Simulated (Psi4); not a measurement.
**B3LYP/def2-TZVP (density fitting, core potential, sweep point 3) run of CH5FOSn (SMILES FC[O][SnH3])**

What is the energy change on altering one bond length of CH5FOSn at B3LYP/def2-TZVP (density fitting, core potential, sweep point 3)? 

The results are computed with Psi4 1.11.

**1. The structure to begin with**

CH5FOSn: 9 atoms, total charge 0, spin state singlet. SMILES: `FC[O][SnH3]`. The coordinates come from a PBE0-D4/def2-TZVP relaxation. This is one conformer, not always the lowest.

Bond lengths: F1–C2 1.398 Å, C2–O3 1.354 Å, O3–Sn4 1.991 Å, C2–H5 1.100 Å, C2–H6 1.095 Å, Sn4–H7 1.705 Å, Sn4–H8 1.700 Å, Sn4–H9 1.699 Å. Some angles: F1–C2–O3 110.7°, C2–O3–Sn4 118.4°, F1–C2–H5 105.2°, F1–C2–H6 106.7°, O3–C2–H5 113.4°, O3–C2–H6 109.7°, O3–Sn4–H7 106.3°, O3–Sn4–H8 101.6°, O3–Sn4–H9 108.3°, H5–C2–H6 110.9°.

**2. The energy at B3LYP/def2-TZVP (density fitting, core potential, sweep point 3)**

Contents of ch5fosn.dat:

```
memory 1600 MB

molecule {
  0 1
  F     -0.596800     1.754200     0.031500
  C     -1.291500     0.566100     0.277800
  O     -0.736000    -0.463400    -0.405000
  Sn     1.239300    -0.701500    -0.319700
  H     -1.258800     0.434000     1.369300
  H     -2.319100     0.724600    -0.066100
  H      1.690100    -0.390300     1.294800
  H      1.407800    -2.333100    -0.765300
  H      1.953500     0.363100    -1.434400
  symmetry c1
}

set {
  basis                def2-TZVP
  puream               true
  scf_type             df
  dft_radial_points    99
  dft_spherical_points 590
}

E, wfn = energy('b3lyp', return_wfn=True)
print_variables()
```

The run is started by

```
$ psi4 ch5fosn.dat ch5fosn.out -n 1
```

ch5fosn.out:

```text
[...]
    !!!  WARNING: ECP capability is in beta. Please check occupations closely.  !!!
[...]
  Running in c1 symmetry.
[...]
  Nuclear repulsion =  215.208411609404635
[...]
  Multiplicity = 1
[...]
  Nalpha       = 25
  Nbeta        = 25
[...]
    Number of basis functions: 173
[...]
 WARNING: Atomic UHF is not converging! Try casting from a smaller basis or call Rob at CCMST.
   -------------------------
[...]
   @DF-RKS iter   1:  -430.30610173969353   -1.11801e+00   5.18056e-03 ADIIS/DIIS
[...]
   @DF-RKS iter   9:  -430.63553164845979   -7.85258e-08   6.06129e-07 DIIS
[...]
    Orbital Energies [Eh]
    ---------------------
    Doubly Occupied:
       1A    -24.665592     2A    -19.126200     3A    -10.290405
       4A     -5.117205     5A     -3.459570     6A     -3.456863
       7A     -3.456338     8A     -1.199195     9A     -1.063606
      10A     -1.042478    11A     -1.041675    12A     -1.038208
      13A     -1.037911    14A     -0.991598    15A     -0.669133
      16A     -0.550093    17A     -0.510210    18A     -0.505251
      19A     -0.471543    20A     -0.384828    21A     -0.383009
      22A     -0.351940    23A     -0.345189    24A     -0.319608
      25A     -0.286510
[...]
  @DF-RKS Final Energy:  -430.63553164845979
   => Energetics <=
    Nuclear Repulsion Energy =            215.2084116094046351
    One-Electron Energy =               -1102.4857712372026981
    Two-Electron Energy =                 492.6938258947605505
    DFT Exchange-Correlation Energy =     -36.0519979154222412
    Empirical Dispersion Energy =           0.0000000000000000
    VV10 Nonlocal Energy =                  0.0000000000000000
    Total Energy =                       -430.6355316484597893
[...]
 Multipole Moments:
 ------------------------------------------------------------------------------------
     Multipole            Electronic (a.u.)      Nuclear  (a.u.)        Total (a.u.)
 ------------------------------------------------------------------------------------
 L = 1.  Multiply by 2.5417464519 to convert [e a0] to [Debye]
 Dipole X            :         43.2687390          -42.8719753            0.3967637
 Dipole Y            :        -27.1508822           26.7267383           -0.4241439
 Dipole Z            :         -7.0057796            7.2684591            0.2626795
 Magnitude           :                                                    0.6374324
[...]
```

It took 29 s on 1 thread of AMD EPYC 7B13 (Zen 3), shared host; peak memory 1.3 GiB.

**3. The distorted shape**

Contents of calc.dat:

```
memory 1600 MB

molecule system {
  0 1
  F      0.225310     1.627395     0.306630
  C     -0.469390     0.439295     0.552930
  O      0.086110    -0.590205    -0.129870
  Sn     2.061410    -0.828305    -0.044570
  H     -0.436690     0.307195     1.644430
  H     -2.319100     0.724600    -0.066100
  H      2.512210    -0.517105     1.569930
  H      2.229910    -2.459905    -0.490170
  H      2.775610     0.236295    -1.159270
  symmetry c1
}

set basis def2-TZVP
set puream true
set scf_type df
set dft_radial_points 99
set dft_spherical_points 590

result, w = energy("b3lyp", return_wfn=True)
```

The run is started by

```
$ psi4 -n 1 calc.dat calc.out
```

calc.out:

```text
[...]
    !!!  WARNING: ECP capability is in beta. Please check occupations closely.  !!!
[...]
  Running in c1 symmetry.
[...]
  Nuclear repulsion =  212.069582970438404
[...]
  Multiplicity = 1
[...]
  Nalpha       = 25
  Nbeta        = 25
[...]
    Number of basis functions: 173
[...]
 WARNING: Atomic UHF is not converging! Try casting from a smaller basis or call Rob at CCMST.
   -------------------------
[...]
   @DF-RKS iter   1:  -430.09748094140724   -1.11210e+00   5.44395e-03 ADIIS/DIIS
[...]
   @DF-RKS iter  10:  -430.51934790036779   -1.38308e-07   4.04895e-07 DIIS
[...]
    Orbital Energies [Eh]
    ---------------------
    Doubly Occupied:
       1A    -24.691594     2A    -19.152923     3A    -10.344648
       4A     -5.131006     5A     -3.473961     6A     -3.470345
       7A     -3.469838     8A     -1.219355     9A     -1.080098
      10A     -1.056122    11A     -1.055428    12A     -1.051699
      13A     -1.051534    14A     -1.009738    15A     -0.661572
      16A     -0.564957    17A     -0.528919    18A     -0.490734
      19A     -0.469753    20A     -0.402666    21A     -0.380957
      22A     -0.365685    23A     -0.350149    24A     -0.324884
      25A     -0.258244
[...]
  @DF-RKS Final Energy:  -430.51934790036779
   => Energetics <=
    Nuclear Repulsion Energy =            212.0695829704384039
    One-Electron Energy =               -1095.4973235168431529
    Two-Electron Energy =                 488.8045385127746272
    DFT Exchange-Correlation Energy =     -35.8961458667377045
    Empirical Dispersion Energy =           0.0000000000000000
    VV10 Nonlocal Energy =                  0.0000000000000000
    Total Energy =                       -430.5193479003677908
[...]
 Multipole Moments:
 ------------------------------------------------------------------------------------
     Multipole            Electronic (a.u.)      Nuclear  (a.u.)        Total (a.u.)
 ------------------------------------------------------------------------------------
 L = 1.  Multiply by 2.5417464519 to convert [e a0] to [Debye]
 Dipole X            :         45.1142350          -43.9702140            1.1440209
 Dipole Y            :        -27.4870879           26.8961343           -0.5909536
 Dipole Z            :         -6.5460891            6.9009189            0.3548299
 Magnitude           :                                                    1.3356325
[...]
```

It took 29 s on 1 thread of AMD EPYC 7B13 (Zen 3), shared host; peak memory 1.2 GiB.

**4. Summary of results**

Level: B3LYP/def2-TZVP (density fitting, core potential, sweep point 3).

| quantity | value |
| --- | --- |
| first shape: total energy | -430.63553 Eh |
| first shape: dipole moment | 1.62 D |
| first shape: HOMO energy | -7.80 eV |
| first shape: LUMO energy | -0.74 eV |
| first shape: HOMO–LUMO gap | 7.05 eV |
| distorted shape: total energy | -430.51935 Eh |
| distorted shape: dipole moment | 3.39 D |
| distorted shape: HOMO energy | -7.03 eV |
| distorted shape: LUMO energy | -1.98 eV |
| distorted shape: HOMO–LUMO gap | 5.05 eV |
| energy change with the C2–H6 bond stretched from 1.095 to 1.971 Å | 3.162 eV |

With the C2–H6 bond stretched from 1.095 to 1.971 Å the energy rises by 3.16 eV (73 kcal/mol). The first shape isn't relaxed at this level, so the change isn't measured from a minimum. A restricted reference can't describe the breaking bond well at this length.
